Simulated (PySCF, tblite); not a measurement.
**BrH9O2Si5: geometry, infrared bands and NMR shifts**

What infrared bands and NMR shifts should BrH9O2Si5 (`Br[SiH]1O[SiH2][SiH2][SiH2][SiH2]O1`) show?

Programs: tblite 0.8.0 and PySCF 2.14.0, with density-fitted response routines of our own. Each step states its level of theory. These are calculated values for one molecule in the gas phase, unless marked as measured. Atoms count from 0, in the outputs and in this text.

**1. Starting geometry**

17 atoms, charge 0, multiplicity 1; geometry from: force field or distance geometry start.

Bonds of the start (Å): Br0–Si1 2.28, Si1–O2 1.69, O2–Si3 1.71, Si3–Si4 2.24, Si4–Si5 2.22, Si5–Si6 2.23, Si6–O7 1.70, O7–Si1 1.72, Si1–H8 1.46, Si3–H9 1.46, Si3–H10 1.48, Si4–H11 1.46, Si4–H12 1.48, Si5–H13 1.47, Si5–H14 1.45, Si6–H15 1.49, Si6–H16 1.47.

**2. Relaxing the molecule with GFN2-xTB**

Job settings and geometry (Å):

```
{"job": {"kind": "relax", "xc": "GFN2-xTB", "basis": "xTB"}, "charge": 0, "multiplicity": 1}
Br     0.137000    -4.127600    -0.253200
Si     0.101000    -1.846600    -0.246200
O     -1.245700    -1.264400    -1.086400
Si    -2.255700    -0.219800    -0.179400
Si    -0.894100     1.146100     0.956800
Si     0.725800     1.692000    -0.464500
Si     2.240400     0.064400    -0.338800
O      1.593900    -1.378500    -0.970900
H      0.174100    -1.465300     1.157200
H     -3.119800     0.622400    -0.997200
H     -3.149000    -0.953300     0.750200
H     -1.613900     2.309200     1.480000
H     -0.307100     0.325100     2.032800
H      1.333400     2.958900    -0.024100
H      0.234000     1.735300    -1.833100
H      2.604600    -0.050000     1.101500
H      3.434300     0.464200    -1.094700
```

The run is started by

```sh
> OMP_NUM_THREADS=1 python probes_run.py task.json out
```

One launch serves the whole session: the jobs run in the order shown.

The program printed:

```text
step      E/eV     max force
  0    -697.59935    2.680
  1    -697.94413    1.777
  2    -698.25914    1.396
  3    -698.35579    0.962
  4    -698.55409    1.203
  5    -698.66632    1.598
  6    -698.92793    1.201
  7    -699.00270    0.719
  8    -699.07411    0.570
  9    -699.11190    0.594
 10    -699.17514    0.616
 11    -699.22156    0.513
 12    -699.24636    0.340
 13    -699.25655    0.268
 14    -699.26381    0.229
 15    -699.27474    0.321
 16    -699.29151    0.433
 17    -699.31113    0.410
 18    -699.32648    0.234
 19    -699.33800    0.261
 20    -699.34901    0.267
 21    -699.36038    0.318
 22    -699.37265    0.342
 23    -699.38448    0.254
 24    -699.39513    0.261
 25    -699.40537    0.240
 26    -699.41796    0.306
 27    -699.43451    0.443
 28    -699.45388    0.460
 29    -699.47390    0.336
 30    -699.48581    0.234
 31    -699.48816    0.321
 32    -699.49668    0.200
 33    -699.50131    0.127
 34    -699.50832    0.185
 35    -699.51308    0.202
 36    -699.51899    0.205
 37    -699.52362    0.194
 38    -699.52703    0.161
 39    -699.53014    0.128
 40    -699.53261    0.111
 41    -699.53511    0.109
 42    -699.53917    0.174
 43    -699.54490    0.222
 44    -699.55146    0.187
 45    -699.55702    0.155
 46    -699.55953    0.115
 47    -699.56072    0.169
 48    -699.56306    0.091
 49    -699.56439    0.076
 50    -699.56728    0.094
 51    -699.56967    0.141
 52    -699.57336    0.164
 53    -699.57710    0.137
 54    -699.58139    0.127
 55    -699.58368    0.142
 56    -699.58678    0.132
 57    -699.58970    0.203
 58    -699.59366    0.158
 59    -699.59736    0.175
 60    -699.60048    0.131
 61    -699.60239    0.223
 62    -699.60456    0.209
 63    -699.60698    0.114
 64    -699.60859    0.096
 65    -699.61010    0.083
 66    -699.61081    0.076
 67    -699.61157    0.060
 68    -699.61234    0.050
 69    -699.61317    0.050
 70    -699.61387    0.056
 71    -699.61443    0.051
 72    -699.61484    0.045
 73    -699.61516    0.033
 74    -699.61544    0.039
 75    -699.61575    0.040
 76    -699.61613    0.056
 77    -699.61652    0.050
 78    -699.61680    0.030
 79    -699.61695    0.027
 80    -699.61704    0.020
 81    -699.61714    0.023
 82    -699.61728    0.026
 83    -699.61745    0.029
 84    -699.61762    0.034
 85    -699.61781    0.037
 86    -699.61800    0.034
 87    -699.61818    0.027
 88    -699.61829    0.024
 89    -699.61835    0.018
 90    -699.61842    0.021
 91    -699.61854    0.040
 92    -699.61879    0.064
 93    -699.61919    0.079
 94    -699.61960    0.062
 95    -699.61983    0.030
 96    -699.61994    0.030
 97    -699.62004    0.027
 98    -699.62023    0.045
 99    -699.62054    0.054
100    -699.62087    0.040
101    -699.62111    0.029
102    -699.62125    0.026
103    -699.62138    0.030
104    -699.62160    0.035
105    -699.62194    0.040
106    -699.62233    0.038
107    -699.62267    0.039
108    -699.62293    0.049
109    -699.62318    0.038
110    -699.62348    0.037
111    -699.62378    0.039
112    -699.62403    0.033
113    -699.62420    0.022
114    -699.62432    0.019
115    -699.62441    0.024
116    -699.62452    0.024
117    -699.62468    0.027
118    -699.62484    0.021
119    -699.62495    0.026
120    -699.62502    0.017
121    -699.62505    0.014
122    -699.62509    0.012
123    -699.62516    0.017
124    -699.62525    0.028
125    -699.62536    0.032
126    -699.62548    0.031
127    -699.62558    0.024
128    -699.62566    0.018
129    -699.62574    0.021
130    -699.62583    0.024
131    -699.62595    0.031
132    -699.62609    0.032
133    -699.62623    0.022
134    -699.62632    0.017
135    -699.62638    0.017
136    -699.62644    0.016
137    -699.62650    0.016
138    -699.62657    0.020
139    -699.62664    0.014
140    -699.62671    0.024
141    -699.62679    0.027
142    -699.62691    0.031
143    -699.62701    0.020
144    -699.62706    0.017
145    -699.62709    0.012
146    -699.62712    0.013
147    -699.62714    0.015
148    -699.62718    0.021
149    -699.62724    0.029
150    -699.62732    0.039
151    -699.62744    0.045
152    -699.62759    0.040
153    -699.62775    0.036
154    -699.62792    0.036
155    -699.62808    0.031
156    -699.62825    0.043
157    -699.62844    0.044
158    -699.62863    0.040
159    -699.62881    0.039
160    -699.62902    0.040
161    -699.62927    0.037
162    -699.62829    0.096
163    -699.62963    0.042
164    -699.62978    0.041
165    -699.63005    0.050
166    -699.63014    0.042
167    -699.63026    0.028
168    -699.63039    0.022
169    -699.63064    0.030
170    -699.63086    0.037
171    -699.63114    0.038
172    -699.63136    0.033
173    -699.63155    0.027
174    -699.63168    0.028
175    -699.63178    0.040
176    -699.63189    0.031
177    -699.63204    0.025
178    -699.63215    0.020
179    -699.63221    0.020
180    -699.63226    0.020
181    -699.63231    0.016
182    -699.63235    0.011
183    -699.63239    0.012
184    -699.63243    0.015
185    -699.63248    0.018
186    -699.63252    0.015
187    -699.63256    0.013
188    -699.63259    0.011
189    -699.63261    0.013
190    -699.63265    0.017
191    -699.63272    0.020
192    -699.63277    0.018
193    -699.63282    0.016
194    -699.63287    0.014
195    -699.63292    0.017
196    -699.63300    0.021
197    -699.63309    0.024
198    -699.63316    0.027
199    -699.63323    0.025
200    -699.63329    0.020
201    -699.63335    0.016
202    -699.63339    0.013
203    -699.63340    0.011
204    -699.63342    0.010
205    -699.63343    0.010
```

Along the way: (not every step is listed)

| step | energy from step 0 (eV) | largest force (eV/Å) |
| --- | --- | --- |
| 0 | 0.0000 | 2.6800 |
| 1 | -0.3448 | 1.7769 |
| 2 | -0.6598 | 1.3958 |
| 3 | -0.7564 | 0.9621 |
| 4 | -0.9547 | 1.2034 |
| 5 | -1.0670 | 1.5979 |
| 6 | -1.3286 | 1.2010 |
| 7 | -1.4034 | 0.7190 |
| 8 | -1.4748 | 0.5702 |
| 27 | -1.8352 | 0.4428 |
| 46 | -1.9602 | 0.1151 |
| 65 | -2.0108 | 0.0826 |
| 84 | -2.0183 | 0.0338 |
| 103 | -2.0220 | 0.0299 |
| 122 | -2.0257 | 0.0124 |
| 141 | -2.0274 | 0.0275 |
| 160 | -2.0297 | 0.0405 |
| 179 | -2.0329 | 0.0201 |
| 198 | -2.0338 | 0.0269 |
| 200 | -2.0339 | 0.0205 |
| 201 | -2.0340 | 0.0164 |
| 202 | -2.0340 | 0.0127 |
| 203 | -2.0341 | 0.0111 |
| 204 | -2.0341 | 0.0097 |
| 205 | -2.0341 | 0.0095 |

Distances of close pairs at the start and the end, largest changes first:

| bond | before (Å) | after (Å) | change (Å) |
| --- | --- | --- | --- |
| Si1–O7 | 1.724 | 1.598 | -0.126 |
| Si4–Si5 | 2.223 | 2.345 | +0.122 |
| Si1–O2 | 1.691 | 1.598 | -0.092 |
| Si5–Si6 | 2.227 | 2.316 | +0.089 |
| Br0–Si1 | 2.281 | 2.193 | -0.089 |
| Si3–Si4 | 2.238 | 2.315 | +0.076 |
| O2–Si3 | 1.713 | 1.645 | -0.068 |
| Si6–O7 | 1.703 | 1.646 | -0.057 |

The next job starts from the end point, and lists it.

**3. Infrared spectrum with GFN2-xTB**

Job settings and geometry (Å):

```
{"job": {"kind": "ir", "xc": "GFN2-xTB", "basis": "xTB"}, "charge": 0, "multiplicity": 1}
Br     0.042970    -2.317445    -2.328667
Si     0.192160    -2.206711    -0.143809
O     -1.172004    -1.564501     0.386417
Si    -2.305345    -0.372575     0.352963
Si    -1.152583     1.600379     0.722145
Si     0.855229     1.799439    -0.473248
Si     2.351494     0.076457    -0.076881
O      1.440025    -1.267066     0.194631
H      0.376789    -3.502962     0.448715
H     -2.936463    -0.491541    -0.967370
H     -3.236834    -0.897463     1.354350
H     -2.086759     2.718172     0.494285
H     -0.838346     1.723039     2.163608
H      1.551855     3.074954    -0.218371
H      0.539673     1.857413    -1.916049
H      3.128074     0.111676     1.165758
H      3.243067    -0.329234    -1.168387
```

The program printed:

```text
mode    cm-1     km/mol
  1      18.1      1.35
  2      41.1      1.35
  3      49.6      2.18
  4      64.6      0.68
  5      93.6      4.11
  6     138.9      1.44
  7     186.3     13.53
  8     192.1      1.19
  9     225.9     24.72
 10     311.0     60.84
 11     327.6     30.92
 12     333.1     30.45
 13     360.8     10.99
 14     369.5     39.79
 15     417.5     11.63
 16     425.7     15.52
 17     434.5     34.42
 18     486.3      0.75
 19     531.1    465.81
 20     535.6      8.48
 21     540.8      0.63
 22     563.7      1.26
 23     583.2    106.98
 24     634.5     33.68
 25     636.3     17.52
 26     641.2    158.33
 27     666.3    423.34
 28     699.7    212.69
 29     738.9     55.66
 30     750.7    737.00
 31     791.3    247.70
 32     797.1    110.67
 33     818.7    226.42
 34     834.2    114.56
 35    1072.7    491.74
 36    1091.2    460.86
 37    2095.8     94.02
 38    2124.1    250.47
 39    2140.2    353.91
 40    2148.8    326.24
 41    2193.3    198.38
 42    2203.4    623.44
 43    2226.9    295.02
 44    2230.7    174.13
 45    2490.0    254.37
```

The strongest bands and the atoms that carry them (share of the mass-weighted mode):

| cm⁻¹ | km/mol | atoms |
| --- | --- | --- |
| 531 | 465.8 | H12 19 %, H14 18 %, H13 15 %, H11 14 % |
| 666 | 423.3 | H8 59 %, Si1 17 % |
| 751 | 737.0 | H10 23 %, H9 18 %, H15 15 %, H16 15 % |
| 1073 | 491.7 | O2 35 %, O7 34 %, Si1 24 % |
| 1091 | 460.9 | O7 42 %, O2 40 % |
| 2140 | 353.9 | H13 96 % |
| 2149 | 326.2 | H11 96 % |
| 2203 | 623.4 | H16 61 %, H15 27 % |

**4. Shielding tensors: PBE0/pcSseg-1**

Settings changed since step 3:

```diff
@@ -1,2 +1,2 @@
-{"job": {"kind": "ir", "xc": "GFN2-xTB", "basis": "xTB"}, "charge": 0, "multiplicity": 1}
+{"job": {"kind": "nmr", "xc": "PBE0", "basis": "pcSseg-1"}, "charge": 0, "multiplicity": 1}
 Br     0.042970    -2.317445    -2.328667
```

Level: GIAO PBE0/pcSseg-1 NMR shielding, non-relativistic, gas phase.

The program printed:

```text
coarse grid: 72000 points
cycle   1  E = -4176.0847884618  dE = -2.964e-01  |g| = 1.247e+00  |ddm| = 4.063e+00
cycle   2  E = -4175.7286443589  dE =  3.561e-01  |g| = 1.753e+00  |ddm| = 2.317e+00
cycle   3  E = -4176.2729086506  dE = -5.443e-01  |g| = 2.500e-01  |ddm| = 1.832e+00
cycle   4  E = -4176.2843087621  dE = -1.140e-02  |g| = 4.960e-02  |ddm| = 2.812e-01
cycle   5  E = -4176.2849143214  dE = -6.056e-04  |g| = 1.907e-02  |ddm| = 8.771e-02
cycle   6  E = -4176.2850098220  dE = -9.550e-05  |g| = 3.035e-03  |ddm| = 2.479e-02
cycle   7  E = -4176.2850108568  dE = -1.035e-06  |g| = 7.111e-04  |ddm| = 3.532e-03
final grid: 143472 points
cycle   8  E = -4176.2849658862  dE = -1.034e-07  |g| = 7.456e-04  |ddm| = 2.878e-03
cycle   9  E = -4176.2849658914  dE = -5.231e-09  |g| = 7.878e-04  |ddm| = 1.657e-03
cycle  10  E = -4176.2849659791  dE = -8.768e-08  |g| = 7.979e-05  |ddm| = 7.602e-04
cycle  11  E = -4176.2849659803  dE = -1.190e-09  |g| = 1.955e-05  |ddm| = 7.609e-05
cycle  12  E = -4176.2849659804  dE = -7.094e-11  |g| = 3.651e-06  |ddm| = 2.021e-05
converged SCF energy = -4176.2849659804

GIAO shielding tensors (ppm)
atom      isotropic    diamagn.    paramagn.     s11        s22        s33       span
  0 Br    2520.508    3128.069    -607.561   2309.434   2370.614   2881.477    572.043
  1 Si     396.049     880.769    -484.720    389.971    394.333    403.843     13.872
  2 O      258.702     402.887    -144.185    187.454    284.640    304.013    116.559
  3 Si     372.011     879.672    -507.661    309.069    361.748    445.214    136.145
  4 Si     470.799     882.457    -411.658    439.410    481.594    491.394     51.984
  5 Si     469.312     882.681    -413.369    435.484    479.170    493.282     57.799
  6 Si     369.827     879.668    -509.841    309.406    357.755    442.321    132.915
  7 O      259.228     402.644    -143.416    204.656    273.352    299.677     95.021
  8 H       26.747      27.292      -0.545     22.254     23.640     34.347     12.094
  9 H       25.890      29.531      -3.641     21.977     25.446     30.248      8.271
 10 H       25.937      28.023      -2.085     21.666     24.384     31.761     10.095
 11 H       28.209      29.556      -1.347     24.338     25.258     35.032     10.694
 12 H       27.867      30.366      -2.499     24.682     25.031     33.887      9.205
 13 H       28.125      29.660      -1.535     24.133     25.232     35.011     10.878
 14 H       27.783      30.895      -3.112     24.426     26.079     32.844      8.418
 15 H       26.033      28.793      -2.760     22.060     24.375     31.663      9.603
 16 H       25.808      28.523      -2.715     21.879     24.726     30.820      8.940
```

Wall time 64 s (1 thread of Arm Neoverse V2, shared host); peak memory 1.1 GiB.

The references, computed at this level on geometries of the same kind, shield at (ppm): 1H TMS 31.72, 29Si TMS 349.2, 17O H2O 336.1, 79Br HBr 2622. Their shielding less the atom's gives the shift. The references are single molecules in the gas phase, so shifts against H2O, NH3, PH3, H3PO4 or CFCl3 are not on the usual liquid scales and can be off by tens of ppm. Atoms listed in one row are averaged.

| atoms | environment | σ (ppm) | δ (ppm) |
| --- | --- | --- | --- |
| H9, H16 | hydrogen on a silicon bonded to O, Si, in a 7-membered ring | 25.85 | 5.87 |
| H10, H15 | hydrogen on a silicon bonded to O, Si, in a 7-membered ring | 25.98 | 5.73 |
| H8 | hydrogen on a silicon bonded to Br, 2 O, in a 7-membered ring | 26.75 | 4.97 |
| H12, H13 | hydrogen on a silicon bonded to 2 Si, in a 7-membered ring | 28.00 | 3.72 |
| H11, H14 | hydrogen on a silicon bonded to 2 Si, in a 7-membered ring | 28.00 | 3.72 |
| Br0 | bromine bonded to Si | 2521 | 102 |
| Si3, Si6 | silicon bonded to O, Si, 2 H, in a 7-membered ring | 370.9 | -21.8 |
| Si1 | silicon bonded to Br, 2 O, H, in a 7-membered ring | 396.0 | -46.9 |
| Si4, Si5 | silicon bonded to 2 Si, 2 H, in a 7-membered ring | 470.1 | -120.9 |
| O2, O7 | oxygen bonded to 2 Si, in a 7-membered ring | 259.0 | 77.1 |

Charges from the same density, by scheme (e):

| atoms | Mulliken | IAO | Hirshfeld | ESP fit |
| --- | --- | --- | --- | --- |
| Br0 | -0.40 | -0.29 | -0.11 | -0.13 |
| Si1 | 1.18 | 1.26 | 0.44 | 0.22 |
| O2, O7 | -0.72 | -0.89 | -0.31 | -0.28 |
| Si3, Si6 | 0.65 | 0.75 | 0.32 | 0.45 |
| Si4, Si5 | -0.07 | 0.12 | 0.15 | 0.07 |

Mayer bond orders: Br0–Si1 0.89, Si1–O2 1.02, O2–Si3 0.84, Si3–Si4 0.88, Si4–Si5 0.88, Si5–Si6 0.88, Si6–O7 0.84, O7–Si1 1.01.

Ring of atoms Si1, O2, Si3, Si4, Si5, Si6, O7: NICS(0) -1.4, NICS(1) -1.0, NICS(1)zz 3.5 ppm (means of both faces).

**5. Summary of results**

```
                                                                quantity                             value
                               strongest single infrared mode (GFN2-xTB)              751 cm⁻¹, 737 km/mol
                                            zero-point energy (GFN2-xTB)                     53.3 kcal/mol
  1H shifts against TMS (PBE0/pcSseg-1, means over atoms taken as alike)  5.87, 5.73, 4.97, 3.72, 3.72 ppm
                                 79Br shifts against HBr (PBE0/pcSseg-1)                           102 ppm
29Si shifts against TMS (PBE0/pcSseg-1, means over atoms taken as alike)          -21.8, -46.9, -120.9 ppm
 17O shifts against H2O (PBE0/pcSseg-1, means over atoms taken as alike)                          77.1 ppm
```

What this shows: Over 205 steps the energy fell by 2.034 eV; of the close pairs, Si1–O7 changed most, 1.724 to 1.598 Å. All 45 modes are real, so the xTB geometry is a minimum. The strongest single mode, at 751 cm⁻¹, has its largest shares on H10, H9, H15 and H16 (the list is cut at 4 atoms). GFN2-xTB is a fitted tight-binding method: band positions and strengths are rough. Its intensities can rank the bands wrongly. At PBE0/pcSseg-1: The largest span, 572 ppm, is at Br0, where the paramagnetic term is -608 ppm. Spin-orbit coupling is left out, which matters for shieldings and couplings at and beside the heavy atoms.
